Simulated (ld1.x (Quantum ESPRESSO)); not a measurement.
**An ultrasoft potential for C, from input to tests**

Do these settings give a usable potential? It is generated, then checked for transferability, scattering, ghosts and hardness.

Method: ld1.x (Quantum ESPRESSO) 7.5, PBE, non-relativistic.

### Step 1. The design

Typed settings, in words:

```
element                 : carbon (C, Z = 6)
type                    : ultrasoft
frozen core             : [He]
valence charge          : 4
reference configuration : 2s1 2p3
partial waves           : 2s (bound): rcut 1.05, rcutus 1.20 bohr; 2s channel at 3.5 Ry: rcut 1.05, rcutus 1.20 bohr; 2p (bound): rcut 2.40, rcutus 3.30 bohr; 2p channel at 4.45 Ry: rcut 2.40, rcutus 3.30 bohr
local potential         : all-electron potential smoothed inside 2.90 bohr (lloc = -1)
core correction         : not asked for
augmentation charge     : PSQ, inside the norm-conserving radii
```

### Step 2. Generating the potential

C.in reads:

```
 &input
   title='C', zed=6., rel=0, dft='PBE', iswitch=3,
   config='[He] 2s1 2p3',
   nld=2, rlderiv=3.60, eminld=-3.0, emaxld=5.0, deld=0.02
 /
 &inputp
   pseudotype=3, tm=.true., lloc=-1, rcloc=2.90,
   nlcc=.false.,
   which_augfun='PSQ', rmatch_augfun_nc=.true.,
   file_pseudopw='C.UPF', file_wfcaegen='ae.wfc', file_wfcncgen='nc.wfc', file_beta='beta', file_chi='chi', file_wfcusgen='us.wfc'
 /
4
2S  1  0   1.00   0.00  1.05  1.20  0.0
2S  1  0   0.00   3.50  1.05  1.20  0.0
2P  2  1   3.00   0.00  2.40  3.30  0.0
2P  2  1   0.00   4.45  2.40  3.30  0.0
 &test
   configts(1)='2s1 2p3'
 /
```

The run is started by

```
$ ld1.x < C.in > C.out
```

What the program wrote to C.out (without the banner and most projector matrices):

```text
     Program LD1 v.7.5
     --------------------------- All-electron run ----------------------------

     C

     atomic number is  6.00
     dft =PBE   lsd =0 sic =0 latt =0  beta=0.20 tr2=1.0E-14
     Exchange-correlation= PBE
                           (   1   4   3   4   0   0   0)
     mesh =1073 r(mesh) = 100.30751 a.u. xmin = -7.00 dx = 0.01250
     1 Ry =  13.60569312 eV

     n l     nl                  e(Ry)          e(Ha)          e(eV)
     1 0     1S 1( 2.00)       -20.1546       -10.0773      -274.2179
     2 0     2S 1( 1.00)        -1.0427        -0.5214       -14.1872
     2 1     2P 1( 3.00)        -0.4199        -0.2100        -5.7136

     final scf error:  4.7E-15 reached in  20 iterations

     Etot =     -74.874839 Ry,     -37.437420 Ha,   -1018.724088 eV

     Ekin =      74.614696 Ry,      37.307348 Ha,    1015.184653 eV
     Encl =    -174.527334 Ry,     -87.263667 Ha,   -2374.565342 eV
     Eh   =      35.075260 Ry,      17.537630 Ha,     477.223218 eV
     Exc  =     -10.037461 Ry,      -5.018731 Ha,    -136.566617 eV

     normalization and overlap integrals

     s(1S/1S) =  1.000000  <r> =   0.2706  <r2> =    0.0993  r(max) =   0.1730
     s(2S/2S) =  1.000000  <r> =   1.5663  <r2> =    2.9679  r(max) =   1.2162
     s(2P/2P) =  1.000000  <r> =   1.7751  <r2> =    4.1232  r(max) =   1.2011

     ------------------------ End of All-electron run ------------------------

     --------------------- Generating US pseudopotential ---------------------

      Generating local potential from pseudized AE potential:
      Matching radius rcloc =   2.9000

      Local pseudo, rcloc= 2.881 Estimated cut-off energy=     2.96 Ry
      Wfc-us  2S rcutus= 1.201  Estimated cut-off energy=    30.72 Ry
      Wfc-us  2S rcutus= 1.201  Estimated cut-off energy=    41.98 Ry
      Wfc-us  2P rcutus= 3.265  Estimated cut-off energy=     7.71 Ry
      Wfc-us  2P rcutus= 3.265  Estimated cut-off energy=     6.47 Ry

     Q pseudized with Bessel functions
     Expected ecutrho=     167.9043 due to l1=  0   l2=  1

     ------------------- End of pseudopotential generation -------------------

     [... the all-electron block is printed once more ...]


     Computing logarithmic derivative in   3.58590
     Computing logarithmic derivative in   3.58590
     Computing the partial wave expansion
     R is outside the sphere for l=    0 j= 0.00
     R is outside the sphere for l=    0 j= 0.00
     R is outside the sphere for l=    1 j= 0.00
     R is outside the sphere for l=    1 j= 0.00

     ---------------------- Testing the pseudopotential ----------------------

     C

     atomic number is  6.00   valence charge is  4.00
     dft =PBE   lsd =0 sic =0 latt =0  beta=0.20 tr2=1.0E-14
     mesh =1073 r(mesh) = 100.30751 xmin = -7.00 dx = 0.01250

     n l     nl             e AE (Ry)        e PS (Ry)    De AE-PS (Ry)
     1 0     2S   1( 1.00)       -1.04274       -1.04274        0.00000
     2 1     2P   1( 3.00)       -0.41995       -0.41995        0.00000

     eps = 1.8E-19  iter =  1

     Etot =     -74.874839 Ry,     -37.437420 Ha,   -1018.724088 eV
     Etotps =   -10.042497 Ry,      -5.021249 Ha,    -136.635138 eV

     Ekin =       2.422186 Ry,       1.211093 Ha,      32.955520 eV
     Encl =     -18.663974 Ry,      -9.331987 Ha,    -253.936305 eV
     Ehrt =       8.543665 Ry,       4.271833 Ha,     116.242486 eV
     Ecxc =      -2.750231 Ry,      -1.375115 Ha,     -37.418795 eV
     Epseu=       0.405856 Ry,       0.202928 Ha,       5.521955 eV

     ---------------------- End of pseudopotential test ----------------------
```

It took 1.4 s on 1 thread, shared host. (Generation and the later configuration tests together.)

Partial waves on a coarse radial grid (AE all-electron, PS pseudo):

```csv
r (bohr),2p AE,2p PS,2s AE,2s PS
0.165,0.1091,0.0091,-0.3434,0.1710
0.330,0.2899,0.0355,-0.0944,0.3352
0.495,0.4507,0.0773,0.2338,0.4855
0.660,0.5703,0.1312,0.5001,0.6151
0.825,0.6506,0.1930,0.6800,0.7175
0.990,0.6958,0.2581,0.7808,0.7870
1.155,0.7128,0.3218,0.8197,0.8198
1.320,0.7086,0.3797,0.8146,0.8146
1.485,0.6896,0.4282,0.7806,0.7806
1.650,0.6607,0.4647,0.7292,0.7292
1.815,0.6256,0.4876,0.6687,0.6687
1.980,0.5871,0.4968,0.6047,0.6047
2.145,0.5472,0.4929,0.5410,0.5410
2.310,0.5072,0.4781,0.4800,0.4800
2.475,0.4681,0.4547,0.4230,0.4230
2.640,0.4305,0.4256,0.3708,0.3708
2.805,0.3948,0.3937,0.3236,0.3236
2.970,0.3613,0.3612,0.2814,0.2814
3.135,0.3300,0.3300,0.2440,0.2440
3.300,0.3009,0.3009,0.2110,0.2110
3.465,0.2741,0.2741,0.1822,0.1822
3.630,0.2494,0.2494,0.1569,0.1569
3.795,0.2267,0.2267,0.1350,0.1350
3.960,0.2059,0.2059,0.1160,0.1160
4.125,0.1869,0.1869,0.0995,0.0995
4.290,0.1695,0.1695,0.0853,0.0853
```

### Step 3. Testing the new file in other configurations

C.test.in reads:

```
 &input
   title='C', zed=6., rel=0, dft='PBE', iswitch=2,
   config='[He] 2s1 2p3'
 /
 &test
   file_pseudo='C.UPF', nconf=8,
   configts(1)='2s1 2p3',
   configts(2)='2s2 2p2',
   configts(3)='2s2 2p1',
   configts(4)='2s2 2p0',
   configts(5)='2s1 2p2',
   configts(6)='2s2 2p1.5',
   configts(7)='2s1 2p0',
   configts(8)='2s0 2p4'
 /
```

The run is started by

```
$ ld1.x < C.test.in > C.test.out
```

C.test.out, the pseudopotential blocks, each with the warnings that came before it:

```text
     ---------------------- Testing the pseudopotential ----------------------

     C

     atomic number is  6.00   valence charge is  4.00
     dft =PBE   lsd =0 sic =0 latt =0  beta=0.20 tr2=1.0E-14
     mesh =1073 r(mesh) = 100.30751 xmin = -7.00 dx = 0.01250

     n l     nl             e AE (Ry)        e PS (Ry)    De AE-PS (Ry)
     1 0     2S   1( 1.00)       -1.04274       -1.04274        0.00000
     2 1     2P   1( 3.00)       -0.41995       -0.41995        0.00000

     eps = 1.4E-17  iter =  1

     Etot =     -74.874839 Ry,     -37.437420 Ha,   -1018.724087 eV
     Etotps =   -10.042497 Ry,      -5.021249 Ha,    -136.635138 eV

     Ekin =       2.422186 Ry,       1.211093 Ha,      32.955520 eV
     Encl =     -18.663974 Ry,      -9.331987 Ha,    -253.936305 eV
     Ehrt =       8.543665 Ry,       4.271833 Ha,     116.242486 eV
     Ecxc =      -2.750231 Ry,      -1.375115 Ha,     -37.418795 eV
     Epseu=       0.405856 Ry,       0.202928 Ha,       5.521955 eV

     ---------------------- End of pseudopotential test ----------------------

     ---------------------- Testing the pseudopotential ----------------------

     C

     [...]
     n l     nl             e AE (Ry)        e PS (Ry)    De AE-PS (Ry)
     1 0     2S   1( 2.00)       -1.00980       -1.00518       -0.00462
     2 1     2P   1( 2.00)       -0.38872       -0.38449       -0.00423

     eps = 7.5E-15  iter =  9

     Etot =     -75.496848 Ry,     -37.748424 Ha,   -1027.186944 eV
     Etotps =   -10.664307 Ry,      -5.332154 Ha,    -145.095292 eV
     dEtot_ae =      -0.622008 Ry
     dEtot_ps =      -0.621810 Ry,   Delta E=      -0.000199 Ry

     [...]
     ---------------------- End of pseudopotential test ----------------------

     ---------------------- Testing the pseudopotential ----------------------

     C

     [...]
     n l     nl             e AE (Ry)        e PS (Ry)    De AE-PS (Ry)
     1 0     2S   1( 2.00)       -1.89219       -1.90137        0.00918  !
     2 1     2P   1( 1.00)       -1.25009       -1.24701       -0.00308

     eps = 7.0E-15  iter =  9

     Etot =     -74.698268 Ry,     -37.349134 Ha,   -1016.321708 eV
     Etotps =    -9.864500 Ry,      -4.932250 Ha,    -134.213364 eV
     dEtot_ae =       0.176572 Ry
     dEtot_ps =       0.177997 Ry,   Delta E=      -0.001426 Ry

     [...]
     ---------------------- End of pseudopotential test ----------------------

     Warning: n=2, l=1 expected 0 nodes, found 2
     ---------------------- Testing the pseudopotential ----------------------

     C

     [...]
     n l     nl             e AE (Ry)        e PS (Ry)    De AE-PS (Ry)
     1 0     2S   1( 2.00)       -2.96647       -2.94324       -0.02322  !
     2 1     2P   1( 0.00)       -2.33488       -2.26181       -0.07307  !

     eps = 3.1E-17  iter =  9

     Etot =     -72.922568 Ry,     -36.461284 Ha,    -992.162081 eV
     Etotps =    -8.120635 Ry,      -4.060317 Ha,    -110.486865 eV
     dEtot_ae =       1.952271 Ry
     dEtot_ps =       1.921863 Ry,   Delta E=       0.030409 Ry

     [...]
     ---------------------- End of pseudopotential test ----------------------

     Warning: n=1, l=0 expected 0 nodes, found 1
     ---------------------- Testing the pseudopotential ----------------------

     C

     [...]
     n l     nl             e AE (Ry)        e PS (Ry)    De AE-PS (Ry)
     1 0     2S   1( 1.00)       -1.89887       -1.93006        0.03118  !
     2 1     2P   1( 2.00)       -1.25677       -1.27619        0.01942  !

     eps = 5.8E-15  iter = 16

     Etot =     -74.056137 Ry,     -37.028068 Ha,   -1007.585071 eV
     Etotps =    -9.210336 Ry,      -4.605168 Ha,    -125.313004 eV
     dEtot_ae =       0.818703 Ry
     dEtot_ps =       0.832161 Ry,   Delta E=      -0.013459 Ry

     [...]
     ---------------------- End of pseudopotential test ----------------------

     ---------------------- Testing the pseudopotential ----------------------

     C

     [...]
     n l     nl             e AE (Ry)        e PS (Ry)    De AE-PS (Ry)
     1 0     2S   1( 2.00)       -1.42320       -1.43034        0.00714  !
     2 1     2P   1( 1.50)       -0.78821       -0.79195        0.00374

     eps = 2.7E-15  iter = 12

     Etot =     -75.205420 Ry,     -37.602710 Ha,   -1023.221861 eV
     Etotps =   -10.372569 Ry,      -5.186284 Ha,    -141.125987 eV
     dEtot_ae =      -0.330580 Ry
     dEtot_ps =      -0.330071 Ry,   Delta E=      -0.000509 Ry

     [...]
     ---------------------- End of pseudopotential test ----------------------

     ---------------------- Testing the pseudopotential ----------------------

     C

     [...]
     n l     nl             e AE (Ry)        e PS (Ry)    De AE-PS (Ry)
     1 0     2S   1( 1.00)       -4.12179       -4.08419       -0.03760  !
     2 1     2P   1( 0.00)       -3.53530       -1.13244       -2.40285  !

     eps = 8.1E-15  iter = 13

     Etot =     -69.381938 Ry,     -34.690969 Ha,    -943.989360 eV
     Etotps =    -4.609278 Ry,      -2.304639 Ha,     -62.712428 eV
     dEtot_ae =       5.492901 Ry
     dEtot_ps =       5.433219 Ry,   Delta E=       0.059682 Ry

     [...]
     ---------------------- End of pseudopotential test ----------------------

     ---------------------- Testing the pseudopotential ----------------------

     C

     [...]
     n l     nl             e AE (Ry)        e PS (Ry)    De AE-PS (Ry)
     1 0     2S   1( 0.00)       -1.07169       -1.07635        0.00466
     2 1     2P   1( 4.00)       -0.44774       -0.45225        0.00451

     eps = 4.4E-15  iter = 11

     Etot =     -74.251418 Ry,     -37.125709 Ha,   -1010.242003 eV
     Etotps =    -9.418979 Ry,      -4.709489 Ha,    -128.151735 eV
     dEtot_ae =       0.623422 Ry
     dEtot_ps =       0.623519 Ry,   Delta E=      -0.000097 Ry

     [...]
     ---------------------- End of pseudopotential test ----------------------
```

Excitation and ionisation energies from 2s1 2p3, with the error of the potential. A star marks tests that logged a warning. The frozen-core shift comes from a second all-electron run, not shown, with the core orbitals held at their reference shape; it is that run's ΔE less the relaxed one.

```csv
valence configuration,charge,ΔE all-electron (eV),error AE − PS (meV),frozen-core shift (meV)
2s2 2p2,0,-8.463,-2.7,+0.4
2s2 2p1,+1,2.402,-19,+0.4
2s2 2p0 *,+2,26.562,+414,+2.3
2s1 2p2 *,+1,11.139,-183,+0.1
2s2 2p1.5,+0.5,-4.498,-6.9,+0.4
2s1 2p0,+3,74.735,+812,+12
2s0 2p4,0,8.482,-1.3,+0.4
```

### Step 4. Scattering by logarithmic derivatives

Taken from the files of the generation run. The phase is arctan(r·u′/u) with u = r·R, unwrapped, with energies in Ry. A pole is an energy at which the radial function vanishes at the test radius. The pseudo phase is shifted by a multiple of π to meet the all-electron one at the reference energy. Levels narrower than the energy grid can be missing from the poles. Left out: s, where the overlap operator is not positive , so their phases aren't trusted. The last column is the largest difference on the grid between −1 and +1 Ry.

| channel | radius (bohr) | reference (Ry) | poles AE | poles PS | window around the reference with phases within 0.05 rad (Ry) | largest difference near zero (rad) |
| --- | --- | --- | --- | --- | --- | --- |
| p | 3.59 | -0.42 | -0.32, 2.08 | -0.31, 2.92 | -0.5 to -0.2 | 1.461 |

Phases (rad) along the scan:

```csv
E (Ry),p AE,p PS
-3.00,1.407,1.409
-2.52,1.391,1.395
-2.04,1.369,1.375
-1.56,1.336,1.346
-1.08,1.272,1.292
-0.60,0.945,1.001
-0.12,-1.788,-1.734
0.36,-2.127,-1.897
0.84,-3.598,-2.136
1.32,-4.468,-3.007
1.80,-4.654,-4.209
2.28,-4.749,-4.531
2.76,-4.835,-4.673
3.24,-4.978,-4.801
3.72,-5.594,-5.170
4.20,-7.382,-7.357
4.68,-7.675,-7.672
```

### Step 5. Cutoff and ghost test in a Bessel basis

A separate test, outside the generator: the pseudo-atom's Hamiltonian at the reference potential is diagonalised in spherical Bessel functions j_l(qr) that vanish at 20 bohr, with q² up to the cutoff.

No cutoffs are read. The overlap operator is not positive in s (lowest eigenvalue -0.841), so the test is not defined there. The ghost test is not conclusive.

### Step 6. What came out

| quantity | value |
| --- | --- |
| cutoffs | not determined |
| bound ghosts | not determined |
| largest test error (AE − PS) | +812 meV, for 2s1 2p0 |
| largest phase difference near zero energy, channels read | 1.461 rad |
| lowest eigenvalue of the overlap (Bessel basis) | -0.841 (s) |
| density cutoff estimated by the generator | 168 Ry |

The overlap operator is not positive definite in s, so a plane-wave run would break down once the basis is large enough. The worst unpolarised test, 2s1 2p0, is off by 812 meV on 74.7 eV; by total energies transferability rates as poor. That test lies far up in energy; among those under 40 eV, nearer to bonding, the largest error is 414 meV. Freezing the core alone would shift it much less, so the error comes from the pseudisation. No cutoffs are read. Ghosts could not be judged. Of the channels read, p scatters worst near zero energy, by up to 1.46 rad. These are tests on the free atom; a crystal test is still owed.
